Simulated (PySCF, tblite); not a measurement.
**C₆H₁₅Ga: geometry, infrared bands and NMR shifts**

What infrared bands and NMR shifts should C₆H₁₅Ga (`CC[C](C)(C)[GaH][CH3]`) show?

Computed with tblite 0.8.0 and PySCF 2.14.0, with density-fitted response routines of our own, on a single molecule in the gas phase. Atoms are numbered from 0 throughout.

## 1. The starting structure

22 atoms, charge 0, multiplicity 1; geometry from: force field or distance geometry start.

Bonds of the start (Å): C0–C1 1.49, C1–C2 1.52, C2–C3 1.51, C2–C4 1.51, C2–Ga5 2.01, Ga5–C6 2.04, C0–H7 1.13, C0–H8 1.10, C0–H9 1.12, C1–H10 1.09, C1–H11 1.13, C3–H12 1.12, C3–H13 1.12, C3–H14 1.10, C4–H15 1.12, C4–H16 1.10, C4–H17 1.13, Ga5–H18 1.67, C6–H19 1.11, C6–H20 1.09, C6–H21 1.11.

## 2. Optimising the geometry with GFN2-xTB

What the job is given:

```
{"job": {"kind": "relax", "xc": "GFN2-xTB", "basis": "xTB"}, "charge": 0, "multiplicity": 1}
C     -1.276900     1.807700     0.600300
C     -1.122000     0.820900    -0.503200
C     -0.492900    -0.502800    -0.090300
C     -1.311700    -1.226500     0.946600
C     -0.318100    -1.307200    -1.355000
Ga     1.430600    -0.581900     0.496800
C      2.998200     0.709400     0.307800
H     -1.093800     2.829100     0.143800
H     -0.627200     1.654400     1.479500
H     -2.348300     1.858000     0.936400
H     -0.582500     1.177100    -1.384100
H     -2.165400     0.584600    -0.856500
H     -1.768600    -2.102500     0.411000
H     -0.668400    -1.678500     1.739100
H     -2.076100    -0.532600     1.328200
H      0.261900    -2.224100    -1.068800
H     -1.251200    -1.547100    -1.876200
H      0.307700    -0.692400    -2.069100
H      2.278200    -1.844700    -0.203000
H      2.614900     1.724500     0.534300
H      3.526800     0.715600    -0.644200
H      3.674500     0.378800     1.125700
```

Run with:

```sh
$ OMP_NUM_THREADS=1 python probes_run.py task.json out
```

One launch serves the whole session: the jobs run in the order shown.

Log:

```text
step      E/eV     max force
  0    -587.88844    2.517
  1    -588.17094    1.525
  2    -588.31388    1.027
  3    -588.45262    0.844
  4    -588.56968    0.814
  5    -588.63591    0.725
  6    -588.67988    0.423
  7    -588.71202    0.348
  8    -588.73487    0.369
  9    -588.75368    0.423
 10    -588.77235    0.348
 11    -588.79355    0.324
 12    -588.81701    0.335
 13    -588.83933    0.337
 14    -588.85849    0.287
 15    -588.87528    0.304
 16    -588.88985    0.313
 17    -588.90179    0.277
 18    -588.91172    0.249
 19    -588.92185    0.248
 20    -588.93415    0.389
 21    -588.94812    0.428
 22    -588.96160    0.430
 23    -588.97364    0.437
 24    -588.98451    0.326
 25    -588.99517    0.401
 26    -589.00654    0.331
 27    -589.01712    0.221
 28    -589.02669    0.226
 29    -589.03665    0.276
 30    -589.04786    0.310
 31    -589.05944    0.299
 32    -589.06936    0.190
 33    -589.07574    0.209
 34    -589.08152    0.268
 35    -589.08841    0.226
 36    -589.10320    0.205
 37    -589.11011    0.262
 38    -589.12172    0.241
 39    -589.12889    0.219
 40    -589.13643    0.183
 41    -589.14300    0.207
 42    -589.14811    0.270
 43    -589.15560    0.216
 44    -589.16184    0.194
 45    -589.17099    0.225
 46    -589.17447    0.209
 47    -589.17867    0.168
 48    -589.18067    0.126
 49    -589.18223    0.088
 50    -589.18387    0.083
 51    -589.18503    0.079
 52    -589.18610    0.069
 53    -589.18710    0.067
 54    -589.18808    0.060
 55    -589.18890    0.060
 56    -589.18949    0.042
 57    -589.18991    0.038
 58    -589.19026    0.045
 59    -589.19064    0.045
 60    -589.19105    0.041
 61    -589.19143    0.045
 62    -589.19173    0.037
 63    -589.19197    0.041
 64    -589.19221    0.037
 65    -589.19246    0.043
 66    -589.19271    0.038
 67    -589.19294    0.030
 68    -589.19319    0.039
 69    -589.19352    0.041
 70    -589.19392    0.042
 71    -589.19425    0.033
 72    -589.19446    0.026
 73    -589.19463    0.033
 74    -589.19485    0.033
 75    -589.19515    0.041
 76    -589.19544    0.040
 77    -589.19566    0.033
 78    -589.19580    0.032
 79    -589.19592    0.023
 80    -589.19608    0.027
 81    -589.19625    0.029
 82    -589.19638    0.025
 83    -589.19648    0.023
 84    -589.19659    0.024
 85    -589.19671    0.023
 86    -589.19683    0.023
 87    -589.19694    0.024
 88    -589.19706    0.023
 89    -589.19720    0.022
 90    -589.19736    0.026
 91    -589.19752    0.023
 92    -589.19771    0.027
 93    -589.19794    0.033
 94    -589.19827    0.042
 95    -589.19867    0.056
 96    -589.19911    0.060
 97    -589.19952    0.051
 98    -589.19994    0.039
 99    -589.20041    0.039
100    -589.20083    0.041
101    -589.20114    0.044
102    -589.20139    0.045
103    -589.20167    0.046
104    -589.20205    0.046
105    -589.20241    0.073
106    -589.20278    0.051
107    -589.20306    0.039
108    -589.20328    0.022
109    -589.20340    0.023
110    -589.20356    0.030
111    -589.20369    0.033
112    -589.20384    0.035
113    -589.20401    0.034
114    -589.20424    0.035
115    -589.20456    0.041
116    -589.20503    0.049
117    -589.20557    0.049
118    -589.20603    0.053
119    -589.20647    0.048
120    -589.20679    0.048
121    -589.20724    0.044
122    -589.20765    0.039
123    -589.20804    0.040
124    -589.20829    0.032
125    -589.20845    0.028
126    -589.20856    0.028
127    -589.20867    0.025
128    -589.20878    0.031
129    -589.20898    0.029
130    -589.20912    0.024
131    -589.20926    0.020
132    -589.20934    0.021
133    -589.20942    0.022
134    -589.20953    0.024
135    -589.20967    0.024
136    -589.20980    0.021
137    -589.20990    0.020
138    -589.20999    0.026
139    -589.21008    0.024
140    -589.21016    0.015
141    -589.21020    0.013
142    -589.21023    0.011
143    -589.21027    0.016
144    -589.21034    0.019
145    -589.21049    0.022
146    -589.21069    0.030
147    -589.21092    0.033
148    -589.21116    0.036
149    -589.21139    0.034
150    -589.21142    0.048
151    -589.21167    0.028
152    -589.21178    0.027
153    -589.21196    0.029
154    -589.21205    0.027
155    -589.21220    0.025
156    -589.21234    0.034
157    -589.21251    0.040
158    -589.21271    0.042
159    -589.21294    0.043
160    -589.21319    0.038
161    -589.21349    0.044
162    -589.21393    0.057
163    -589.21455    0.058
164    -589.21463    0.154
165    -589.21402    0.224
166    -589.21564    0.036
167    -589.21589    0.032
168    -589.21622    0.081
169    -589.21640    0.042
170    -589.21660    0.022
171    -589.21682    0.022
172    -589.21696    0.020
173    -589.21704    0.022
174    -589.21714    0.022
175    -589.21722    0.028
176    -589.21731    0.025
177    -589.21740    0.020
178    -589.21749    0.027
179    -589.21760    0.022
180    -589.21773    0.023
181    -589.21789    0.025
182    -589.21802    0.028
183    -589.21816    0.039
184    -589.21827    0.025
185    -589.21842    0.025
186    -589.21851    0.024
187    -589.21861    0.026
188    -589.21868    0.022
189    -589.21872    0.014
190    -589.21877    0.016
191    -589.21884    0.019
192    -589.21892    0.024
193    -589.21902    0.022
194    -589.21915    0.034
195    -589.21935    0.038
196    -589.21959    0.050
197    -589.21991    0.036
198    -589.21908    0.201
199    -589.22039    0.036
200    -589.22062    0.038
201    -589.21956    0.224
202    -589.22115    0.032
203    -589.22135    0.023
204    -589.22075    0.162
205    -589.22162    0.012
206    -589.22173    0.021
207    -589.22178    0.073
208    -589.22194    0.026
209    -589.22201    0.018
210    -589.22221    0.023
211    -589.22227    0.038
212    -589.22233    0.019
213    -589.22245    0.022
214    -589.22253    0.031
215    -589.22259    0.020
216    -589.22264    0.018
217    -589.22271    0.019
218    -589.22279    0.022
219    -589.22288    0.023
220    -589.22298    0.022
221    -589.22309    0.018
222    -589.22320    0.023
223    -589.22329    0.028
224    -589.22339    0.023
225    -589.22350    0.018
226    -589.22362    0.022
227    -589.22368    0.016
228    -589.22377    0.013
229    -589.22384    0.012
230    -589.22388    0.014
231    -589.22393    0.015
232    -589.22399    0.014
233    -589.22405    0.016
234    -589.22410    0.014
235    -589.22413    0.012
236    -589.22416    0.010
237    -589.22419    0.013
238    -589.22423    0.017
239    -589.22425    0.015
240    -589.22428    0.021
241    -589.22430    0.017
242    -589.22432    0.009
```

Along the way: (not every step is listed)

```tsv
step	energy from step 0 (eV)	largest force (eV/Å)
0	0.0000	2.5165
1	-0.2825	1.5254
2	-0.4254	1.0270
3	-0.5642	0.8442
4	-0.6812	0.8144
5	-0.7475	0.7253
6	-0.7914	0.4226
7	-0.8236	0.3476
8	-0.8464	0.3691
30	-1.1594	0.3104
52	-1.2977	0.0685
74	-1.3064	0.0330
96	-1.3107	0.0602
118	-1.3176	0.0527
140	-1.3217	0.0146
162	-1.3255	0.0573
184	-1.3298	0.0251
206	-1.3333	0.0212
228	-1.3353	0.0135
237	-1.3358	0.0125
238	-1.3358	0.0171
239	-1.3358	0.0146
240	-1.3358	0.0210
241	-1.3359	0.0168
242	-1.3359	0.0094
```

Distances of close pairs at the start and the end, largest changes first:

```tsv
bond	before (Å)	after (Å)	change (Å)
C2–Ga5	2.013	2.091	+0.078
Ga5–H18	1.674	1.616	-0.059
C0–H7	1.134	1.088	-0.045
C4–H17	1.131	1.093	-0.038
C0–H9	1.124	1.087	-0.037
C0–C1	1.488	1.523	+0.035
C3–H12	1.124	1.092	-0.032
C1–H11	1.127	1.096	-0.031
```

The next job starts from the end point, and lists it.

## 3. Harmonic vibrations with GFN2-xTB

What the job is given:

```
{"job": {"kind": "ir", "xc": "GFN2-xTB", "basis": "xTB"}, "charge": 0, "multiplicity": 1}
C     -1.359222     1.639753     0.897055
C     -1.181465     0.864027    -0.401802
C     -0.453647    -0.474727    -0.217739
C     -1.264870    -1.424843     0.665023
C     -0.229841    -1.100127    -1.598393
Ga     1.384989    -0.172732     0.730301
C      3.124844     0.490685    -0.111092
H     -1.771911     2.628107     0.703396
H     -0.386010     1.764451     1.392288
H     -2.025739     1.119407     1.580149
H     -0.601750     1.477411    -1.102302
H     -2.164103     0.689877    -0.854551
H     -2.297332    -1.508183     0.320375
H     -0.813568    -2.419519     0.652001
H     -1.267876    -1.077001     1.701538
H      0.236198    -2.083039    -1.504858
H     -1.172936    -1.217720    -2.136062
H      0.426832    -0.468165    -2.201242
H      1.414307    -0.560285     2.298357
H      2.959855     0.876901    -1.121163
H      3.861426    -0.315190    -0.178809
H      3.571410     1.290297     0.486681
```

Log:

```text
mode    cm-1     km/mol
  1     -33.3      0.03
  2      25.0      1.31
  3      77.3      0.01
  4      87.7      0.40
  5     128.2      0.22
  6     184.4      5.29
  7     198.5      2.46
  8     229.8      3.23
  9     235.3      0.62
 10     265.6      1.16
 11     290.7      6.06
 12     307.7     65.89
 13     379.0      4.50
 14     447.2      7.80
 15     473.2      8.30
 16     504.5    104.51
 17     514.9     82.01
 18     579.9     94.42
 19     660.0    258.54
 20     801.5      2.32
 21     841.5      0.44
 22     943.5      0.91
 23     960.5      0.56
 24    1003.7      4.34
 25    1026.0      3.43
 26    1044.1      5.67
 27    1086.3      1.19
 28    1161.4     26.99
 29    1184.2     15.49
 30    1213.0      1.23
 31    1256.3     18.64
 32    1264.3      4.59
 33    1336.2      1.93
 34    1394.1      8.65
 35    1403.0      4.12
 36    1410.4      4.35
 37    1431.9    585.91
 38    1444.3      1.48
 39    1452.8     53.11
 40    1472.7     14.24
 41    1479.7      5.23
 42    1483.8     11.50
 43    1487.9      1.67
 44    1492.0      4.05
 45    1499.1      1.77
 46    1503.3      4.17
 47    2883.9     63.13
 48    2908.4     75.21
 49    2924.9     56.11
 50    2935.8     25.74
 51    2937.6     28.35
 52    2941.5     33.30
 53    2953.4     24.23
 54    2961.0     37.81
 55    2968.0     14.15
 56    2971.9    131.35
 57    2974.9     36.40
 58    2979.8     52.57
 59    3022.1     42.71
 60    3038.5     25.63
```

The strongest bands and the atoms that carry them (share of the mass-weighted mode):

```tsv
cm⁻¹	km/mol	atoms
308	65.9	H18 74 %
504	104.5	H18 49 %, H19 15 %
515	82.0	C6 23 %, C2 17 %, Ga5 15 %
580	94.4	H20 42 %, H21 31 %, C6 15 %
660	258.5	H18 35 %, H19 28 %, H21 14 %, C6 14 %
1432	585.9	H18 84 %
2908	75.2	H10 65 %, H11 23 %
2972	131.3	H12 33 %, H16 24 %, H13 24 %
```

## 4. Nuclear shieldings: PBE0/pcSseg-1

Settings changed since step 3:

```diff
@@ -1,2 +1,2 @@
-{"job": {"kind": "ir", "xc": "GFN2-xTB", "basis": "xTB"}, "charge": 0, "multiplicity": 1}
+{"job": {"kind": "nmr", "xc": "PBE0", "basis": "pcSseg-1"}, "charge": 0, "multiplicity": 1}
 C     -1.359222     1.639753     0.897055
```

Method: GIAO PBE0/pcSseg-1 NMR shielding, non-relativistic, gas phase.

Log:

```text
coarse grid: 75576 points
cycle   1  E = -2161.5866391591  dE = -2.919e-01  |g| = 1.067e+00  |ddm| = 4.024e+00
cycle   2  E = -2161.4996445834  dE =  8.699e-02  |g| = 1.278e+00  |ddm| = 1.476e+00
cycle   3  E = -2161.7218543797  dE = -2.222e-01  |g| = 9.429e-02  |ddm| = 9.390e-01
cycle   4  E = -2161.7230162221  dE = -1.162e-03  |g| = 4.962e-02  |ddm| = 1.275e-01
cycle   5  E = -2161.7236104304  dE = -5.942e-04  |g| = 7.663e-03  |ddm| = 5.046e-02
cycle   6  E = -2161.7236249693  dE = -1.454e-05  |g| = 2.476e-03  |ddm| = 1.066e-02
cycle   7  E = -2161.7236264881  dE = -1.519e-06  |g| = 5.194e-04  |ddm| = 2.523e-03
final grid: 161120 points
cycle   8  E = -2161.7236628104  dE = -1.153e-07  |g| = 5.706e-04  |ddm| = 3.053e-03
cycle   9  E = -2161.7236627722  dE =  3.816e-08  |g| = 6.848e-04  |ddm| = 1.234e-03
cycle  10  E = -2161.7236628923  dE = -1.200e-07  |g| = 8.044e-05  |ddm| = 6.791e-04
cycle  11  E = -2161.7236628939  dE = -1.670e-09  |g| = 1.306e-05  |ddm| = 9.358e-05
cycle  12  E = -2161.7236628940  dE = -4.366e-11  |g| = 4.378e-06  |ddm| = 1.757e-05
converged SCF energy = -2161.7236628940

GIAO shielding tensors (ppm)
atom      isotropic    diamagn.    paramagn.     s11        s22        s33       span
  0 C      166.919     249.275     -82.356    151.021    168.344    181.392     30.371
  1 C      145.597     248.260    -102.662    125.034    142.425    169.333     44.298
  2 C      140.990     247.996    -107.005    110.177    153.382    159.412     49.235
  3 C      157.357     248.786     -91.429    136.895    153.857    181.319     44.424
  4 C      156.271     247.594     -91.324    137.367    146.371    185.074     47.706
  5 Ga    1077.257    2640.120   -1562.863    875.238   1055.274   1301.260    426.023
  6 C      184.664     253.154     -68.490    162.545    193.306    198.141     35.597
  7 H       30.325      29.101       1.224     25.853     27.170     37.952     12.098
  8 H       31.465      32.019      -0.554     26.163     32.339     35.892      9.729
  9 H       30.041      31.101      -1.061     25.628     29.367     35.127      9.500
 10 H       29.637      33.436      -3.800     26.056     28.872     33.982      7.927
 11 H       30.632      32.735      -2.103     26.531     29.629     35.736      9.205
 12 H       30.902      31.689      -0.788     27.589     28.016     37.100      9.511
 13 H       30.329      31.867      -1.539     26.514     28.114     36.358      9.844
 14 H       29.326      32.179      -2.853     25.578     27.692     34.707      9.129
 15 H       30.541      31.819      -1.278     26.913     27.870     36.840      9.926
 16 H       30.597      31.378      -0.781     27.090     28.064     36.636      9.546
 17 H       29.934      32.057      -2.122     25.198     28.964     35.640     10.442
 18 H       24.631      29.411      -4.781     20.228     20.709     32.955     12.727
 19 H       30.845      32.031      -1.187     25.772     29.843     36.919     11.147
 20 H       31.367      29.121       2.246     27.154     27.823     39.123     11.969
 21 H       31.174      29.395       1.780     26.938     27.853     38.732     11.793
```

Run time: 81 s. Hardware: 1 thread of Arm Neoverse N1, shared host; peak memory 0.92 GiB.

The references, computed at this level on geometries of the same kind, shield at (ppm): ¹H TMS 31.72, ¹³C TMS 186.9. Their shielding less the atom's gives the shift. The references are single molecules in the gas phase. Atoms listed in one row are averaged.

```tsv
atoms	environment	σ (ppm)	δ (ppm)
C2	fully substituted sp3 carbon bonded to Ga	141.0	45.9
C1	sp3 CH2	145.6	41.3
C3, C4	methyl carbon	156.8	30.1
C0	methyl carbon	166.9	20.0
C6	methyl carbon bonded to Ga	184.7	2.3
H18	hydrogen on a Ga bonded to 2 C	24.63	7.09
H10, H11	hydrogen on an sp3 CH2	30.13	1.58
H12, H13, H14, H15, H16, H17	hydrogen on a methyl carbon	30.27	1.45
H7, H8, H9	hydrogen on a methyl carbon	30.61	1.11
H19, H20, H21	hydrogen on a methyl carbon bonded to Ga	31.13	0.59
Ga5	Ga bonded to 2 C, H	1077	–
```

Charges from the same density, by scheme (e):

```tsv
atoms	Mulliken	IAO	Hirshfeld	ESP fit
C0	-0.27	-0.40	-0.11	-0.39
C1	-0.16	-0.24	-0.07	0.17
C2	-0.84	-0.18	-0.07	0.30
C3, C4	-0.15	-0.41	-0.13	-0.50
Ga5	0.69	0.61	0.45	0.71
C6	-0.67	-0.71	-0.25	-0.77
```

Mayer bond orders: C0–C1 1.05, C1–C2 1.00, C2–C3 0.99, C2–C4 1.02, C2–Ga5 0.73, Ga5–C6 0.91.

## 5. What came out

```
                                                               quantity                             value
                              strongest single infrared mode (GFN2-xTB)             1432 cm⁻¹, 586 km/mol
                                           zero-point energy (GFN2-xTB)                    115.9 kcal/mol
¹³C shifts against TMS (PBE0/pcSseg-1, means over atoms taken as alike)   45.9, 41.3, 30.1, 20.0, 2.3 ppm
 ¹H shifts against TMS (PBE0/pcSseg-1, means over atoms taken as alike)  7.09, 1.58, 1.45, 1.11, 0.59 ppm
                                       shieldings of Ga (PBE0/pcSseg-1)                    Ga5 1077.3 ppm
```

The optimisation took 242 steps and gained 1.336 eV; among the close pairs (by a distance rule), C2–Ga5 changed most, from 2.013 to 2.091 Å. The lowest mode is imaginary (33i cm⁻¹), so the xTB geometry is not a minimum. The strongest single mode, at 1432 cm⁻¹, moves mainly H18. GFN2-xTB is a fitted tight-binding method: band positions and strengths are rough. Its intensities can rank the bands wrongly. At PBE0/pcSseg-1: Shielding is most anisotropic at Ga5 (span 426 ppm, paramagnetic term -1563 ppm). Spin-orbit coupling is left out, which matters for shieldings and couplings at and beside the heavy atoms.
